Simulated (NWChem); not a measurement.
# SiHOF3 (sif3oh) at 5 levels

Aim: a comparison of 5 runs (HF/STO-3G, HF/3-21G, SVWN5/6-31+G*, B3LYP/6-31G*) of SiHOF3 (sif3oh). 

Program for the calculation: NWChem 7.3.0.

**1. The molecule**

SiHOF3: 6 atoms, total charge 0, spin state singlet. As SMILES, `O[Si](F)(F)F`. The shape is that of a PBE0-D4/def2-TZVP optimisation.

Bond lengths: O1–Si2 1.604 Å, Si2–F3 1.572 Å, Si2–F4 1.572 Å, Si2–F5 1.565 Å, O1–H6 0.958 Å. Angles: O1–Si2–F3 112.4°, O1–Si2–F4 112.4°, O1–Si2–F5 107.6°, F3–Si2–F4 106.8°, F3–Si2–F5 108.8°, F4–Si2–F5 108.8°, Si2–O1–H6 120.4°.

**2. Energy and forces at HF/STO-3G (run 1)**

Input file m1.xyz:

```xyz
6
F3HOSi hf
O     -0.219800     0.531700     1.122400
Si     0.217900    -0.093400    -0.288700
F     -0.639100     0.464300    -1.482900
F      0.075600    -1.658700    -0.320700
F      1.718500     0.281100    -0.527400
H     -1.111000     0.410900     1.451000
```

Input file run.py:

```python
from ase.io import read
from ase.calculators.nwchem import NWChem

mol = read('m1.xyz')

calc = NWChem(
    label='m1',
    theory='scf',
    memory='2200 mb',
    basis='STO-3G',
    basispar='spherical bse',
    scf={'nopen': '0', 'rhf': None, 'thresh': '1e-08', 'maxiter': '80'},
)
mol.calc = calc

forces = mol.get_forces()
print(f"energy = {mol.get_potential_energy():.6f} eV")
print("forces (eV/A):")
for s, f in zip(mol.symbols, forces):
    print(f"{s:2s} {f[0]:10.5f} {f[1]:10.5f} {f[2]:10.5f}")
print("dipole (e A):", mol.get_dipole_moment().round(4))
```

On the command line:

```sh
$ export ASE_NWCHEM_COMMAND="nwchem PREFIX.nwi > PREFIX.nwo"
$ python run.py
```

The program printed:

```text
energy = -17802.381836 eV
forces (eV/A):
O     1.21618    0.77498    0.66561
Si   -0.51777   -0.26832   -0.17514
F    -0.38577    0.30097   -0.45251
F    -0.06273   -0.66190    0.07317
F     0.88292    0.25161   -0.08356
H    -1.13283   -0.39734   -0.02756
dipole (e A): [-0.2924 -0.0306  0.1243]
```

The calculator wrote m1.nwi:

```
title "m1"

permanent_dir m1

scratch_dir m1

start m1

geometry units angstrom nocenter noautosym noautoz
  O  -2.1980000000000000e-01 5.3169999999999995e-01 1.1224000000000001e+00
  Si 2.1790000000000001e-01 -9.3399999999999997e-02 -2.8870000000000001e-01
  F  -6.3910000000000000e-01 4.6429999999999999e-01 -1.4829000000000001e+00
  F  7.5600000000000001e-02 -1.6587000000000001e+00 -3.2069999999999999e-01
  F  1.7184999999999999e+00 2.8110000000000002e-01 -5.2739999999999998e-01
  H  -1.1110000000000000e+00 4.1089999999999999e-01 1.4510000000000001e+00
end

memory 2200 mb

basis spherical bse noprint
   * library STO-3G
end

scf
  nopen 0
  rhf
  thresh 1e-08
  maxiter 80
end

task scf gradient
```

m1.nwo:

```text
Northwest Computational Chemistry Package (NWChem) 7.3.0
             --------------------------------------------------------

           Job information
           ---------------

    nwchem branch   = 7.3.0
    use scalapack   = T
    input           = m1.nwi
    prefix          = m1.
    data base       = m1/m1.db
    status          = startup
    nproc           =        1

           Memory information
           ------------------

    heap     =     72089598 doubles =      550.0 Mbytes
    stack    =     72089595 doubles =      550.0 Mbytes
    global   =    144179200 doubles =     1100.0 Mbytes (distinct from heap & stack)
    total    =    288358393 doubles =     2200.0 Mbytes
    verify   = yes
    hardfail = no

[... 122 lines left out ...]
 Total energy =    -653.859872
[... 1 line left out ...]
 2-e energy   =     535.884056
[... 8 lines left out ...]
 Convergence threshold     :          1.000E-08
[... 13 lines left out ...]
       Final RHF  results
[... 3 lines left out ...]
      One-electron energy =  -1458.495574350766
[... 1 line left out ...]
 Nuclear repulsion energy =    271.040316238324
[... 38 lines left out ...]
                       ROHF Final Molecular Orbital Analysis
[... 214 lines left out ...]
                 ----------------------------------------
                 |  Time  |  1-e(secs)   |  2-e(secs)   |
                 ----------------------------------------
                 |  CPU   |       0.00   |       0.28   |
                 ----------------------------------------
                 |  WALL  |       0.00   |       0.28   |
                 ----------------------------------------

 Task  times  cpu:        1.4s     wall:        1.4s
 Total times  cpu:        1.4s     wall:        1.4s
```

Wall time 2.3 s (1 thread of Intel Xeon Platinum 8488C (Sapphire Rapids), shared host); peak memory 0.099 GiB.

**3. Energy and gradient at HF/3-21G (run 2)**

Input file f3hosi.nw:

```
echo
start f3hosi
title "F3HOSi gradient"
memory total 2200 mb
geometry units angstroms noautosym nocenter noautoz
   O    -0.219800    0.531700    1.122400
   Si    0.217900   -0.093400   -0.288700
   F    -0.639100    0.464300   -1.482900
   F     0.075600   -1.658700   -0.320700
   F     1.718500    0.281100   -0.527400
   H    -1.111000    0.410900    1.451000
end
basis spherical bse
   * library 3-21G
end
scf
   thresh 1e-08
   maxiter 80
   print low
end
task scf gradient
```

On the command line:

```sh
$ nwchem f3hosi.nw > f3hosi.out
```

The program printed:

```text
[...]
  functions       =    51
[...]
  wavefunction    = RHF
[...]
         Total SCF energy =   -659.386182951343
      One-electron energy =  -1457.932639072249
      Two-electron energy =    527.506139882582
 Nuclear repulsion energy =    271.040316238324
        Time for solution =      1.2s
[...]
                         RHF ENERGY GRADIENTS
    atom               coordinates                        gradient
                 x          y          z           x          y          z
   1 O      -0.415362   1.004767   2.121028    0.015810   0.001822  -0.006414
   2 Si      0.411771  -0.176500  -0.545564   -0.008605  -0.004931  -0.003610
   3 F      -1.207724   0.877400  -2.802275    0.011728  -0.006562   0.015286
   4 F       0.142863  -3.134488  -0.606035    0.002739   0.020210   0.000657
   5 F       3.247494   0.531202  -0.996641   -0.024166  -0.004104   0.007367
   6 H      -2.099486   0.776488   2.741992    0.002494  -0.006434  -0.013285
 Task  times  cpu:        1.6s     wall:        1.6s
 Total times  cpu:        1.7s     wall:        1.7s
```

It took 2.2 s on 1 thread of Intel Xeon Platinum 8488C (Sapphire Rapids), shared host; peak memory 0.099 GiB.

**4. Energy and gradient at SVWN5/6-31+G(d) (spherical functions) (run 3)**

Input file run.py:

```python
from ase import Atoms
from ase.calculators.nwchem import NWChem

molecule = Atoms(['O', 'Si', 'F', 'F', 'F', 'H'], positions=[
    [-0.219800, 0.531700, 1.122400],
    [0.217900, -0.093400, -0.288700],
    [-0.639100, 0.464300, -1.482900],
    [0.075600, -1.658700, -0.320700],
    [1.718500, 0.281100, -0.527400],
    [-1.111000, 0.410900, 1.451000],
])

calc = NWChem(
    label='mol',
    theory='dft',
    memory='2200 mb',
    basis='6-31+G*',
    basispar='spherical bse',
    dft={'xc': 'slater vwn_5', 'mult': '1', 'grid': 'fine', 'convergence': 'energy 1e-08', 'iterations': '100', 'mulliken': None, 'print': 'low'},
)
molecule.calc = calc

forces = molecule.get_forces()
print(f"energy = {molecule.get_potential_energy():.6f} eV")
print("forces (eV/A):")
for s, f in zip(molecule.symbols, forces):
    print(f"{s:2s} {f[0]:10.5f} {f[1]:10.5f} {f[2]:10.5f}")
```

On the command line:

```sh
$ export ASE_NWCHEM_COMMAND="nwchem PREFIX.nwi > PREFIX.nwo"
$ python run.py
```

The program printed:

```text
energy = -18000.363569 eV
forces (eV/A):
O     0.70289    0.31825    0.14804
Si   -0.08125    0.13349    0.29048
F    -0.47766    0.29948   -0.67954
F    -0.08140   -0.88065   -0.03471
F     0.82496    0.21361   -0.11740
H    -0.88754   -0.08418    0.39312
```

The calculator wrote mol.nwi:

```
title "mol"

permanent_dir mol

scratch_dir mol

start mol

geometry units angstrom nocenter noautosym noautoz
  O  -2.1980000000000000e-01 5.3169999999999995e-01 1.1224000000000001e+00
  Si 2.1790000000000001e-01 -9.3399999999999997e-02 -2.8870000000000001e-01
  F  -6.3910000000000000e-01 4.6429999999999999e-01 -1.4829000000000001e+00
  F  7.5600000000000001e-02 -1.6587000000000001e+00 -3.2069999999999999e-01
  F  1.7184999999999999e+00 2.8110000000000002e-01 -5.2739999999999998e-01
  H  -1.1110000000000000e+00 4.1089999999999999e-01 1.4510000000000001e+00
end

memory 2200 mb

basis spherical bse noprint
   * library 6-31+G*
end

dft
  xc slater vwn_5
  mult 1
  grid fine
  convergence energy 1e-08
  iterations 100
  mulliken
  print low
end

task dft gradient
```

mol.nwo:

```text
Northwest Computational Chemistry Package (NWChem) 7.3.0
             --------------------------------------------------------

           Job information
           ---------------

    nwchem branch   = 7.3.0
    use scalapack   = T
    input           = mol.nwi
    prefix          = mol.
    data base       = mol/mol.db
    status          = startup
    nproc           =        1

           Memory information
           ------------------

    heap     =     72089598 doubles =      550.0 Mbytes
    stack    =     72089595 doubles =      550.0 Mbytes
    global   =    144179200 doubles =     1100.0 Mbytes (distinct from heap & stack)
    total    =    288358393 doubles =     2200.0 Mbytes
    verify   = yes
    hardfail = no

[... 39 lines left out ...]
            Nuclear Dipole moment (a.u.)
[... 72 lines left out ...]
   convergence    iter        energy       DeltaE   RMS-Dens  Diis-err    time
[... 13 lines left out ...]
         Total DFT energy =     -661.501165448655
      One electron energy =    -1462.125838998616
           Coulomb energy =      587.374155413013
    Exchange-Corr. energy =      -57.789798101375
 Nuclear repulsion energy =      271.040316238324
[... 31 lines left out ...]
                         DFT ENERGY GRADIENTS

    atom               coordinates                        gradient
                 x          y          z           x          y          z
   1 O      -0.415362   1.004767   2.121028   -0.013669  -0.006189  -0.002879
   2 Si      0.411771  -0.176500  -0.545564    0.001580  -0.002596  -0.005649
   3 F      -1.207724   0.877400  -2.802275    0.009289  -0.005824   0.013215
   4 F       0.142863  -3.134488  -0.606035    0.001583   0.017126   0.000675
   5 F       3.247494   0.531202  -0.996641   -0.016043  -0.004154   0.002283
   6 H      -2.099486   0.776488   2.741992    0.017260   0.001637  -0.007645

 Task  times  cpu:       17.9s     wall:       17.9s
 Total times  cpu:       17.9s     wall:       17.9s
```

It took 19 s on 1 thread of Intel Xeon Platinum 8488C (Sapphire Rapids), shared host; peak memory 0.12 GiB.

Run 4 isn't shown in full; the table further down has it.

**5. Energy and gradient at B3LYP/6-31G(d) (Cartesian functions) (run 5)**

Input file f3hosi.nw:

```
start f3hosi
title "F3HOSi gradient"
memory total 2200 mb

geometry units atomic noautosym nocenter noautoz
 O  -0.41536180  1.00476738  2.12102860
 Si  0.41177132 -0.17650042 -0.54556393
 F  -1.20772397  0.87739984 -2.80227487
 F   0.14286330 -3.13448872 -0.60603517
 F   3.24749435  0.53120201 -0.99664156
 H  -2.09948572  0.77648846  2.74199261
end

basis cartesian
 * library 6-31G*
end

dft
 xc b3lyp
 mult 1
 grid xfine
 convergence energy 1e-08
 maxiter 100
 mulliken
end

task dft gradient
```

On the command line:

```sh
$ nwchem f3hosi.nw > f3hosi.out
```

The program printed:

```text
[...]
          Wavefunction type:  closed shell.
          No. of atoms     :     6
          No. of electrons :    50
[...]
          Charge           :     0
          Spin multiplicity:     1
[...]
          AO basis - number of functions:    81
[...]
              XC Information
              --------------
                         B3LYP Method XC Potential
                     Hartree-Fock (Exact) Exchange  0.200
                        Slater Exchange Functional  0.800 local
                    Becke 1988 Exchange Functional  0.720 non-local
              Lee-Yang-Parr Correlation Functional  0.810
                  VWN I RPA Correlation Functional  0.190 local
[...]
 d= 0,ls=0.0,diis     1   -664.9642824092 -9.36D+02  1.96D-02  1.19D+00     2.3
[...]
 d= 0,ls=0.0,diis     8   -665.0736786831  3.98D-11  1.90D-06  9.09D-08    16.4
         Total DFT energy =     -665.073678683143
      One electron energy =    -1463.509476981669
           Coulomb energy =      588.964345083233
    Exchange-Corr. energy =      -61.568843497430
 Nuclear repulsion energy =      271.040296712722
[...]
      Total Density - Mulliken Population Analysis
     ---------------------------------------------
    Atom       Charge   Shell Charges
 -----------   ------   -------------------------------------------------------
    1 O    8     8.66   1.99  0.90  2.98  0.87  1.87  0.05
    2 Si  14    12.73   2.00  1.99  5.97  0.84  1.32 -0.04  0.29  0.37
    3 F    9     9.35   1.99  0.95  3.33  0.91  2.08  0.08
    4 F    9     9.35   1.99  0.95  3.33  0.91  2.08  0.08
    5 F    9     9.35   1.99  0.96  3.33  0.91  2.08  0.08
    6 H    1     0.56   0.46  0.09
[...]
  wavefunction    = closed shell
                         DFT ENERGY GRADIENTS
    atom               coordinates                        gradient
                 x          y          z           x          y          z
   1 O      -0.415362   1.004767   2.121029   -0.003664  -0.006781  -0.010125
   2 Si      0.411771  -0.176500  -0.545564    0.000586   0.000295   0.000246
   3 F      -1.207724   0.877400  -2.802275    0.007926  -0.005134   0.010571
   4 F       0.142863  -3.134489  -0.606035    0.001457   0.014143   0.000043
   5 F       3.247494   0.531202  -0.996642   -0.013851  -0.003619   0.001913
   6 H      -2.099486   0.776488   2.741993    0.007547   0.001096  -0.002648
[...]
```

Wall time 22 s (1 thread of Intel Xeon Platinum 8488C (Sapphire Rapids), shared host); peak memory 0.14 GiB.

**6. All runs side by side**

```tsv
run	level	iteration cap	module	energy (Eh)	dipole moment (D)	HOMO energy (eV)	LUMO energy (eV)	wall time
1	HF/STO-3G	80	scf	-654.225471	1.53	-10.79	12.10	2.3 s
2	HF/3-21G	80	scf	-659.386183	–	–	–	2.2 s
3	SVWN5/6-31+G* (spherical functions)	100	dft	-661.501165	–	–	–	19 s
4	B3LYP/6-31G* (spherical functions)	100	dft	-665.065488	2.22	-9.96	0.41	21 s
5	B3LYP/6-31G* (Cartesian functions)	100	dft	-665.073679	2.23	-9.97	0.35	22 s
```

**7. Summary of results**

| quantity | value |
| --- | --- |
| run 5: total energy | -665.07368 Eh |
| run 5: dipole moment | 2.23 D |
| run 5: HOMO energy | -9.97 eV |
| run 5: LUMO energy | 0.35 eV |
| run 5: HOMO–LUMO gap | 10.32 eV |
| run 5: largest force on an atom | 0.743 eV/Å |

What this shows: Over runs 1, 4, 5 the dipole moment (its size) runs from 1.53 D (HF/STO-3G) to 2.23 D (B3LYP/6-31G*). The two ends differ in method and basis. Over runs 1, 4, 5 the HOMO–LUMO gap runs from 10.32 eV (B3LYP/6-31G*) to 22.89 eV (HF/STO-3G). Totals of different functionals can't be ranked against each other. In run 1 the basis is minimal, so the values are rough. All runs together took 66 s, the longest 22 s.
